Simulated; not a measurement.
# Br: strong compression

How does Br (sc type) answer strong compression? Methods of the runs shown: PAW. Its runs: cell relaxed at zero pressure (PAW); volume scaled by 1 (PAW); volume scaled by 0.88 (PAW); volume scaled by 0.78 (PAW and PAW (cutoff 300 eV)); volume scaled by 0.68 (PAW); volume scaled by 0.58 (PAW and PAW (cutoff 1000 eV)); volume scaled by 0.5 (PAW); volume scaled by 0.43 (PAW and PAW (cutoff 250 eV)).

Computed with an electronic-structure code (DFT, PBE, PAW with the program's default frozen-core files, scalar-relativistic, unless a step's input says otherwise).

## Step 1: The system as given

The structure is cubic, space group Pm-3m (No. 221). Conventional cell: a = 3.078 Å, b = 3.078 Å, c = 3.078 Å, α = 90.00°, β = 90.00°, γ = 90.00°. Br (site symmetry m-3m) is surrounded by 6 Br at 3.08 Å.

As a file:

```xyz
1
Lattice="3.0780 0.0000 0.0000 0.0000 3.0780 0.0000 0.0000 0.0000 3.0780" Properties=species:S:1:pos:R:3 pbc="T T T"
Br    0.0000    0.0000    0.0000
```

Whether this phase is the stable one at these pressures isn't tested.

## Step 2: Cell relaxed at zero pressure, PAW

Input file input.yaml:

```yaml
crystal:
  lattice:
    - [3.077956704, 0.0, 0.0]
    - [0.0, 3.077956704, 0.0]
    - [0.0, 0.0, 3.077956704]
  atoms:
    - { symbol: Br, position: [0.0, 0.0, 0.0] }
kpoints:
  mp_grid: { grid: [12, 12, 12] }
scf:
  occupations: { method: fermi_dirac, width: 0.1 }
hamiltonian:
  xc: pbe
  pseudopotentials: { kind: paw }
output:
  forces: true
  stress: true
  write_density: true
  write_potential: true
  elf: true
  volumetric_format: npy
relax:
  f_tol: 0.005
  max_steps: 40
  cell: {}
```

On the command line:

```
$ dft run input.yaml --threads 1 --pin off --max-ram 2048MiB --backend cpu --events-out ev --progress --plain --runs-dir out
```

What it wrote, cut to the lines that bear on the results:

```text
[...]
Pseudopotentials: kind: paw
Pseudopotential: Br, paw, valence charge 7, recommended cutoff 420 eV (normal)
Functional definition: PBE
[...]
Crystal: 1 atoms, lattice volume = 29.160 Å³
Basis set: ecut = 420 eV, 587 PW (Γ), exchange–correlation on 48×48×48 points (8 copies of the dense FFT grid, shifted against one another)
Bands: 8, of which v1, the nominal top of the filled ones, is band 4 counted from 1 (3 counted from 0)
Symmetry: 48 space group operations
Space group: Pm-3m (ITA 221), of the structure as read, at distance tolerance 3.1e-5 Å
k-points: 84 of 1728
[...]
SCF iter   1: F=—  HF=-2782.765054 eV  |F-HF|=—  |Δ(HF+E_count)|=         —  Δρ=5.67e-4  dr2=7.46e-5  ethr=1.77e-3  ⟨swp⟩=7.9  Hψ=5976  notcnv=0
[...]
relax step   1: F+E_penalty+E_count = -2782.76533887 eV  Δ(F+E_penalty+E_count) = +0.000e0 eV  max|allowed force component| = 0.000e0 eV/Å  Δτ_max = 0.0000 Å  P = +0.822 GPa  Ω = 29.160 Å³  (6 SCF iters, dr2 threshold 1.00e-7 eV, accepted)
[...]
relax step   3: F+E_penalty+E_count = -2782.76727663 eV  Δ(F+E_penalty+E_count) = -7.928e-5 eV  max|allowed force component| = 0.000e0 eV/Å  Δτ_max = 0.0000 Å  P = +0.009 GPa  Ω = 29.947 Å³  energy of the carried Pulay correction = -4.590e-5 eV  (2 SCF iters, dr2 threshold 6.93e-8 eV, accepted)
[...]
relax step   4: F+E_penalty+E_count = -2782.76731775 eV  Δ(F+E_penalty+E_count) = -4.112e-5 eV  max|allowed force component| = 0.000e0 eV/Å  Δτ_max = 0.0000 Å  P = +0.007 GPa  Ω = 29.947 Å³  stress off target by 7.26e-3 GPa  SCF on the basis re-selected at this cell (its energy is not [...]
SCF converged after 4 iterations
Free energy (F): -2782.767318 eV
[...]
E sigma→0 (E₀):  -2782.745400 eV
Entropy (-TS):   -0.043836 eV (-43.836 meV/atom)
Fermi energy:    3.158613 eV
[...]
--- Forces (eV/Å), atoms counted from 1 ---
  atom   1  Br     0.00000000    -0.00000000    -0.00000000
[...]
--- Stress (GPa, compression-positive) ---
        0.007257       0.000000      -0.000000
        0.000000       0.007257      -0.000000
       -0.000000      -0.000000       0.007257
  P = ⅓ Tr σ = 0.0073 GPa (0.073 kbar)
--- Band table (eV; the first three rows and the last of 84) ---
  k-point 0: bands = ["-12.4070", "3.0229", "3.0229", "3.0229", "9.6028", "12.1170", "12.1170", "22.9596"]
[...]
--- Relaxed structure (3 steps of the walk, 3 accepted, 1 SCFs on fresh bases) ---
  F+E_penalty+E_count = -2782.76731775 eV   max|allowed force component| = 0.000e0 eV/Å   (the final SCF, on the basis selected at the relaxed cell)
  cell:  # Å, volume = 29.9466 Å³
    - [3.1053883797785153, -3.851859888774472e-34, 2.5679065925163143e-34]
    - [-3.851859888774472e-34, 3.1053883797785153, 0.0]
    - [4.49383653690355e-34, 0.0, 3.1053883797785153]
  atoms:
    - { symbol: Br, position: [0.0, 0.0, 0.0] }
```

It took 4.3 s on 1 thread of Arm Neoverse V2, shared host; peak memory 0.28 GiB.

Relaxation path:

| step | energy from step 1 (eV/cell) | largest force component (eV/Å) | pressure (GPa) | volume (Å³) |
| --- | --- | --- | --- | --- |
| 1 | 0.0000 | 0.0000 | 0.82 | 29.16 |
| 2 | -0.0019 | 0.0000 | 0.17 | 29.78 |
| 3 | -0.0019 | 0.0000 | 0.01 | 29.95 |
| 4 | -0.0020 | 0.0000 | 0.01 | 29.95 |

Step 1 is the start. Step 4 repeats the geometry before on a plane-wave basis chosen anew for that cell, so the energy can jump there without any move; the table keeps such jumps.

| input's cell | before | after | change |
| --- | --- | --- | --- |
| a (Å) | 3.078 | 3.105 | +0.9 % |
| b (Å) | 3.078 | 3.105 | +0.9 % |
| c (Å) | 3.078 | 3.105 | +0.9 % |
| volume (Å³/atom) | 29.16 | 29.95 | +2.7 % |

In short: pressure 0.01 GPa; no gap.

## Step 3: Volume scaled by 1, PAW

Input file input.yaml:

```yaml
crystal:
  lattice:
    - [3.1053883798, 0.0, 0.0]
    - [0.0, 3.1053883798, 0.0]
    - [0.0, 0.0, 3.1053883798]
  atoms:
    - { symbol: Br, position: [0.0, 0.0, 0.0] }
kpoints:
  mp_grid: { grid: [12, 12, 12] }
  band_path:
    path:
      - [0.0, 0.0, 0.0]
      - [0.0, 0.5, 0.0]
      - [0.5, 0.5, 0.0]
      - [0.0, 0.0, 0.0]
      - [0.5, 0.5, 0.5]
      - [0.0, 0.5, 0.0]
      - [0.5, 0.5, 0.5]
      - [0.5, 0.5, 0.0]
    npoints: 8
scf:
  occupations: { method: fermi_dirac, width: 0.1 }
hamiltonian:
  xc: pbe
  pseudopotentials: { kind: paw }
output:
  forces: true
  stress: true
  eigenvalues: true
  populations: true
  dos: { projected: true, de: 0.2, e_range: [-14, 8] }
```

On the command line:

```
$ dft run input.yaml --threads 1 --pin off --max-ram 2048MiB --backend cpu --events-out ev --progress --plain --runs-dir out
```

What it wrote:

```text
Engine: dft
[... 3 set-up lines as earlier in the session ...]
  parameter kappa = 0.804
  parameter beta = 0.06672455060314922
  exchange = pbe_x(kappa = kappa, mu = beta*pi^2/3)
  correlation = pbe_c(beta = beta)
Crystal: 1 atoms, lattice volume = 29.947 Å³
Basis set: ecut = 420 eV, 587 PW (Γ), exchange–correlation on 48×48×48 points (8 copies of the dense FFT grid, shifted against one another)
Bands: 8, of which v1, the nominal top of the filled ones, is band 4 counted from 1 (3 counted from 0)
[... 2 set-up lines as earlier in the session ...]
k-points: 84 of 1728
Non-local potential: Br, projectors of the file, l = 0: 2, l = 1: 2, l = 2: 2
PAW form: soft (Blöchl's): semilocal exchange-correlation on the pseudo side does not see the compensation charge
PAW one-centre angular grid: Br, 110 points (default); XC on 64 Gauss nodes
Initial density: superposition of atomic densities (neutral atoms: chi_scale 0, normalization atom), corrected by the library's trained network
Initial wavefunctions: pseudopotential atomic-orbital guess
Functional: x = pbe(κ = 0.804, μ = 0.2195149727645171), c = pbe(β = 0.06672455060314922)
SCF iter   1: F=—  HF=-2782.767049 eV  |F-HF|=—  |Δ(HF+E_count)|=         —  Δρ=5.65e-4  dr2=7.12e-5  ethr=1.77e-3  ⟨swp⟩=7.9  Hψ=5962  notcnv=0
preconditioner: auto → LDOS  [metal: Δε(μ)=0.054 eV  Ē_g=15.759 eV  σ=0.100 eV  W_gap=0.13  n_scr=6 (ndim 8)  ℏωp=18.0 eV  f_vac=0.012  D(μ)=1.36/eV (n_scr^D=18)  β→1.0]
SCF iter   2: F=—  HF=-2782.767315 eV  |F-HF|=—  |Δ(HF+E_count)|=   2.66e-4  Δρ=1.57e-4  dr2=7.16e-6  ethr=1.02e-6  ⟨swp⟩=3.1  Hψ=1887  notcnv=0
SCF iter   3: F=—  HF=-2782.767317 eV  |F-HF|=—  |Δ(HF+E_count)|=   1.92e-6  Δρ=2.99e-5  dr2=1.29e-7  ethr=1.02e-7  ⟨swp⟩=2.2  Hψ=955  notcnv=0
iter 4 did not close the SCF: its close was put off for the readings that it lacked (scf_convergence_deferred on its scf_iter line)
SCF iter   4: F=-2782.767318 eV  HF=-2782.767318 eV  |F-HF|=3.60e-9  |Δ(HF+E_count)|=   3.85e-7  Δρ=4.08e-6  dr2=4.70e-9  ethr=1.85e-9  ⟨swp⟩=2.1  Hψ=959  notcnv=0
iter 5 did not close the SCF: its close was put off for the readings that it lacked (scf_convergence_deferred on its scf_iter line)
SCF iter   5: F=-2782.767318 eV  HF=-2782.767318 eV  |F-HF|=6.91e-11  |Δ(HF+E_count)|=   4.75e-9  Δρ=3.08e-7  dr2=1.30e-11  ethr=6.72e-11  ⟨swp⟩=2.1  Hψ=988  notcnv=0
SCF iter   6: F=-2782.767318 eV  HF=-2782.767318 eV  |F-HF|=1.82e-12  |Δ(HF+E_count)|=  8.46e-11  Δρ=2.98e-8  dr2=1.93e-13  ethr=1.00e-12  ⟨swp⟩=1.3  Hψ=2281  notcnv=0
SCF 1 converged in 6 iterations: F = -2782.767318 eV  dr2 = 1.93e-13
NSCF: frozen V_eff on 57 k-points
SCF converged after 6 iterations
Free energy (F): -2782.767318 eV
Harris-Foulkes:  -2782.767318 eV  (|F-HF|=1.82e-12)
Internal energy: -2782.723482 eV  (E = F + TS)
E sigma→0 (E₀):  -2782.745400 eV
Entropy (-TS):   -0.043836 eV (-43.836 meV/atom)
Fermi energy:    3.158613 eV
--- Per-component energies (eV) ---
  E_band       = -18.297614
  E_kinetic    = 130.895340
  E_local      = -197.776710  (includes V_loc(G=0)·N_el)
  E_nonlocal   = 70.134857
  E_hartree    = 45.592447
  E_xc         = -262.199706
  E_vxc        = -100.710141  (∫ρ·V_xc dr)
  E_paw        = -2247.035179  (= ΣΔE_a)
  E_vpaw       = -12.025859  (= ΣTr[D̂ρ^β])
  E_aug_tail   = 0.000000  (compensation charges beyond the density's cutoff)
  E_ewald      = -322.334531
  E_smearing   = -0.043836  (= −TS)
  E_closure    = 0.000000  (closes the sum)
  Σ components = -2782.767318   (vs F -2782.767318, Δ=0.00e0)
--- Forces (eV/Å), atoms counted from 1 ---
  atom   1  Br     0.00000000     0.00000000    -0.00000000
  max |Σ_I F_I| component: 2.57e-33 eV/Å
--- Stress (GPa, compression-positive) ---
        0.007256       0.000000       0.000000
        0.000000       0.007256       0.000000
        0.000000       0.000000       0.007256
  P = ⅓ Tr σ = 0.0073 GPa (0.073 kbar)
--- Band table (eV; the first three rows and the last of 84) ---
  k-point 0: bands = ["-12.4070", "3.0229", "3.0229", "3.0229", "9.6028", "12.1170", "12.1170", "22.9596"]
  k-point 1: bands = ["-12.3570", "2.5354", "3.0607", "3.0607", "9.8917", "12.1935", "12.5858", "21.7054"]
  k-point 2: bands = ["-12.2150", "1.4434", "3.1665", "3.1665", "10.4390", "12.4156", "13.8719", "20.1054"]
  k-point 83: bands = ["-9.9205", "0.2344", "0.2344", "0.2344", "10.8145", "10.8145", "10.8145", "14.8435"]
--- Löwdin populations: 1 site ---
  site symbol       q [e]
     0     Br      6.9814
  spilling = 0.002660 (of n_electrons = 7.000000)
```

Wall time 1.7 s (1 thread of Arm Neoverse V2, shared host); peak memory 0.27 GiB.

In short: pressure 0.01 GPa; no gap.

Levels at the path's labelled points, in eV from the Fermi level:

```
point  band 1  band 2  band 3  band 4  band 5  band 6  band 7
    Γ  -15.57   -0.14   -0.14   -0.14    6.44    8.96    8.96
    X  -14.69   -4.84    0.49    0.49    9.69   10.51   11.61
    M  -13.87   -3.81   -3.81    1.04    5.44   11.93   15.11
    Γ  -15.57   -0.14   -0.14   -0.14    6.44    8.96    8.96
    R  -13.08   -2.92   -2.92   -2.92    7.66    7.66    7.66
    X  -14.69   -4.84    0.49    0.49    9.69   10.51   11.61
    R  -13.08   -2.92   -2.92   -2.92    7.66    7.66    7.66
    M  -13.87   -3.81   -3.81    1.04    5.44   11.93   15.11
```

States per cell, counted by energy window (eV from the Fermi level, on a grid of 0.20 eV):

```
from  to  total  Br 4p
 -10  -9   0.00   0.00
  -9  -8   0.00   0.00
  -8  -7   0.00   0.00
  -7  -6   0.00   0.00
  -6  -5   0.00   0.00
  -5  -4   0.34   0.33
  -4  -3   1.41   1.39
  -3  -2   1.17   1.15
  -2  -1   0.93   0.91
  -1   0   1.06   1.05
   0   1   1.08   1.07
   1   2   0.01   0.01
   2   3   0.00   0.00
   3   4   0.00   0.00
   4   5   0.00   0.00
```

## Step 4: Volume scaled by 0.88, PAW

Input file input.yaml:

```yaml
crystal:
  lattice:
    - [2.9758439094, 0.0, 0.0]
    - [0.0, 2.9758439094, 0.0]
    - [0.0, 0.0, 2.9758439094]
  atoms:
    - { symbol: Br, position: [0.0, 0.0, 0.0] }
kpoints:
  mp_grid: { grid: [12, 12, 12] }
scf:
  occupations: { method: fermi_dirac, width: 0.1 }
hamiltonian:
  xc: pbe
  pseudopotentials: { kind: paw }
output:
  forces: true
  stress: true
  eigenvalues: true
  populations: true
```

On the command line:

```
$ dft run input.yaml --threads 1 --pin off --max-ram 2048MiB --backend cpu --events-out ev --progress --plain --runs-dir out
```

What it wrote, cut to the lines that bear on the results:

```text
[...]
[... 3 set-up lines as earlier in the session ...]
[...]
Crystal: 1 atoms, lattice volume = 26.353 Å³
Basis set: ecut = 420 eV, 485 PW (Γ), exchange–correlation on 40×40×40 points (8 copies of the dense FFT grid, shifted against one another)
Bands: 8, of which v1, the nominal top of the filled ones, is band 4 counted from 1 (3 counted from 0)
[... 1 set-up line as earlier in the session ...]
Space group: Pm-3m (ITA 221), of the structure as read, at distance tolerance 3.0e-5 Å
k-points: 84 of 1728
[...]
SCF iter   1: F=—  HF=-2782.716377 eV  |F-HF|=—  |Δ(HF+E_count)|=         —  Δρ=5.96e-4  dr2=8.06e-5  ethr=1.77e-3  ⟨swp⟩=7.8  Hψ=5937  notcnv=0
[...]
SCF iter   6: F=-2782.716668 eV  HF=-2782.716668 eV  |F-HF|=1.61e-10  |Δ(HF+E_count)|=   3.18e-9  Δρ=8.79e-7  dr2=2.48e-10  ethr=1.09e-10  ⟨swp⟩=2.5  Hψ=2875  notcnv=0
[...]
SCF converged after 6 iterations
Free energy (F): -2782.716668 eV
[...]
E sigma→0 (E₀):  -2782.698744 eV
Entropy (-TS):   -0.035849 eV (-35.849 meV/atom)
Fermi energy:    4.867106 eV
[...]
--- Forces (eV/Å), atoms counted from 1 ---
  atom   1  Br    -0.00000000    -0.00000000     0.00000000
[...]
--- Stress (GPa, compression-positive) ---
        5.166956      -0.000000       0.000000
       -0.000000       5.166956       0.000000
       -0.000000       0.000000       5.166956
  P = ⅓ Tr σ = 5.1670 GPa (51.670 kbar)
--- Band table (eV; the first three rows and the last of 84) ---
  k-point 0: bands = ["-11.5978", "4.6840", "4.6840", "4.6840", "11.5412", "13.4337", "13.4337", "25.5446"]
[...]
--- Löwdin populations: 1 site ---
  site symbol       q [e]
     0     Br      6.9735
  spilling = 0.003782 (of n_electrons = 7.000000)
```

Wall time 1.2 s (1 thread of Arm Neoverse V2, shared host); peak memory 0.26 GiB.

In short: pressure 5.17 GPa; no gap.

## Step 5: Volume scaled by 0.78, PAW

input.yaml, as its differences from that of step 4:

```diff
@@ -2,5 +2,5 @@
   lattice:
-    - [2.9758439094, 0.0, 0.0]
-    - [0.0, 2.9758439094, 0.0]
-    - [0.0, 0.0, 2.9758439094]
+    - [2.8585609576, 0.0, 0.0]
+    - [0.0, 2.8585609576, 0.0]
+    - [0.0, 0.0, 2.8585609576]
   atoms:
@@ -19 +19,5 @@
   populations: true
+  write_density: true
+  write_potential: true
+  elf: true
+  volumetric_format: npy
```

On the command line:

```
$ dft run input.yaml --threads 1 --pin off --max-ram 2048MiB --backend cpu --events-out ev --progress --plain --runs-dir out
```

What it wrote, cut to the lines that bear on the results:

```text
[...]
[... 3 set-up lines as earlier in the session ...]
[...]
Crystal: 1 atoms, lattice volume = 23.358 Å³
Basis set: ecut = 420 eV, 461 PW (Γ), exchange–correlation on 40×40×40 points (8 copies of the dense FFT grid, shifted against one another)
Bands: 8, of which v1, the nominal top of the filled ones, is band 4 counted from 1 (3 counted from 0)
[... 1 set-up line as earlier in the session ...]
Space group: Pm-3m (ITA 221), of the structure as read, at distance tolerance 2.9e-5 Å
k-points: 84 of 1728
[...]
SCF iter   1: F=—  HF=-2782.547847 eV  |F-HF|=—  |Δ(HF+E_count)|=         —  Δρ=7.90e-4  dr2=1.01e-4  ethr=1.77e-3  ⟨swp⟩=7.4  Hψ=5949  notcnv=0
[...]
SCF iter   6: F=-2782.547936 eV  HF=-2782.547936 eV  |F-HF|=2.11e-10  |Δ(HF+E_count)|=  4.06e-10  Δρ=1.02e-6  dr2=3.25e-10  ethr=3.64e-11  ⟨swp⟩=6.1  Hψ=3730  notcnv=0
[...]
SCF converged after 6 iterations
Free energy (F): -2782.547936 eV
[...]
E sigma→0 (E₀):  -2782.533056 eV
Entropy (-TS):   -0.029759 eV (-29.759 meV/atom)
Fermi energy:    6.700341 eV
[...]
--- Forces (eV/Å), atoms counted from 1 ---
  atom   1  Br    -0.00000000     0.00000000     0.00000000
[...]
--- Stress (GPa, compression-positive) ---
       13.806791       0.000000      -0.000000
       -0.000000      13.806791       0.000000
        0.000000       0.000000      13.806791
  P = ⅓ Tr σ = 13.8068 GPa (138.068 kbar)
--- Band table (eV; the first three rows and the last of 84) ---
  k-point 0: bands = ["-10.7921", "6.4599", "6.4599", "6.4599", "13.6542", "14.8268", "14.8268", "28.2775"]
[...]
--- Löwdin populations: 1 site ---
  site symbol       q [e]
     0     Br      6.9636
  spilling = 0.005201 (of n_electrons = 7.000000)
```

Wall time 1.2 s (1 thread of Arm Neoverse V2, shared host); peak memory 0.26 GiB.

Result: pressure 13.81 GPa; no gap.

Density in a lattice plane of the grid's cell (edges 2.86 and 2.86 Å, at 0.000 of the third edge), which holds Br.

Ten even steps from '0' (0.05 e/Å³) to '9' (1.17 e/Å³):
```
124689975322122357998642
446899864321112346899864
778999754221112245799987
999987643211111234678999
998875432110001123457889
776654321100000112345667
544432211000000011223444
332221100000000000112223
222111000000000000011122
211111000000000000011111
222111000000000000011122
332221100000000000112223
544432211000000011223444
776654321100000112345667
998875432110001123457889
999987643211111234678999
778999754221112245799987
446899864321112346899864
124689975322122357998642
012589975422222457998521
```
Columns run along the first of these edges and rows up along the second, over one cell in 24 and 20 even steps from the bottom left corner. Atoms in the plane (fractional): Br at (0.00, 0.00).

ELF in the same plane.

Ten even steps from '0' (0.00) to '9' (0.87):
```
000147999753335799974100
001368999753335799986310
234689998753235789998643
678999998642224689999987
999999987532123578999999
999998876421112467889999
888887654211011245678888
666655432110001123455666
444333211100000111233344
333322111000000011122333
444333211100000111233344
666655432110001123455666
888887654211011245678888
999998876421112467889999
999999987532123578999999
678999998642224689999987
234689998753235789998643
001368999753335799986310
000147999753335799974100
000147999753335799974100
```
Columns run along the first of these edges and rows up along the second, over one cell in 24 and 20 even steps from the bottom left corner. Atoms in the plane (fractional): Br at (0.00, 0.00).

Both are smooth fields of the valence electrons: close to the nuclei they are not physical.

Maxima of ELF outside the ion cores: 0.87 in the shell around Br, 0.8 Å from Br.

## Step 6: Volume scaled by 0.78, PAW (cutoff 300 eV)

input.yaml, as its differences from that of step 5:

```diff
@@ -18,6 +18,3 @@
   eigenvalues: true
-  populations: true
-  write_density: true
-  write_potential: true
-  elf: true
-  volumetric_format: npy
+basis:
+  ecutwfc: 300
```

On the command line:

```
$ dft run input.yaml --threads 1 --pin off --max-ram 2048MiB --backend cpu --events-out ev --progress --plain --runs-dir out
```

What it wrote, cut to the lines that bear on the results:

```text
Warning: basis.ecutwfc = 300 eV is below the records' recommended 420 eV, and the density's cutoff is lower with it unless basis.ecutrho_ratio is high enough to keep the records' density cutoff: compare with a run at a higher cutoff
[...]
[... 3 set-up lines as earlier in the session ...]
[...]
Crystal: 1 atoms, lattice volume = 23.358 Å³
Basis set: ecut = 300 eV, 257 PW (Γ), exchange–correlation on 36×36×36 points (8 copies of the dense FFT grid, shifted against one another)
Bands: 8, of which v1, the nominal top of the filled ones, is band 4 counted from 1 (3 counted from 0)
[... 2 set-up lines as earlier in the session ...]
k-points: 84 of 1728
[...]
SCF iter   1: F=—  HF=-2782.523890 eV  |F-HF|=—  |Δ(HF+E_count)|=         —  Δρ=1.07e-3  dr2=8.13e-5  ethr=1.77e-3  ⟨swp⟩=7.0  Hψ=5648  notcnv=0
[...]
SCF iter   6: F=-2782.524119 eV  HF=-2782.524119 eV  |F-HF|=7.69e-11  |Δ(HF+E_count)|=   1.52e-8  Δρ=8.28e-7  dr2=2.14e-10  ethr=1.67e-10  ⟨swp⟩=3.0  Hψ=2790  notcnv=0
[...]
SCF converged after 6 iterations
Free energy (F): -2782.524119 eV
[...]
E sigma→0 (E₀):  -2782.509236 eV
Entropy (-TS):   -0.029767 eV (-29.767 meV/atom)
Fermi energy:    6.698802 eV
[...]
--- Forces (eV/Å), atoms counted from 1 ---
  atom   1  Br    -0.00000000     0.00000000     0.00000000
[...]
--- Stress (GPa, compression-positive) ---
       13.801153       0.000000      -0.000000
       -0.000000      13.801153       0.000000
       -0.000000       0.000000      13.801153
  P = ⅓ Tr σ = 13.8012 GPa (138.012 kbar)
--- Band table (eV; the first three rows and the last of 84) ---
  k-point 0: bands = ["-10.7858", "6.4581", "6.4581", "6.4581", "13.6724", "14.8278", "14.8278", "28.2783"]
[...]
```

It took 0.75 s on 1 thread of Arm Neoverse V2, shared host; peak memory 0.24 GiB.

This run gives: pressure 13.80 GPa; no gap.

(Continued in part 2 of 2.)
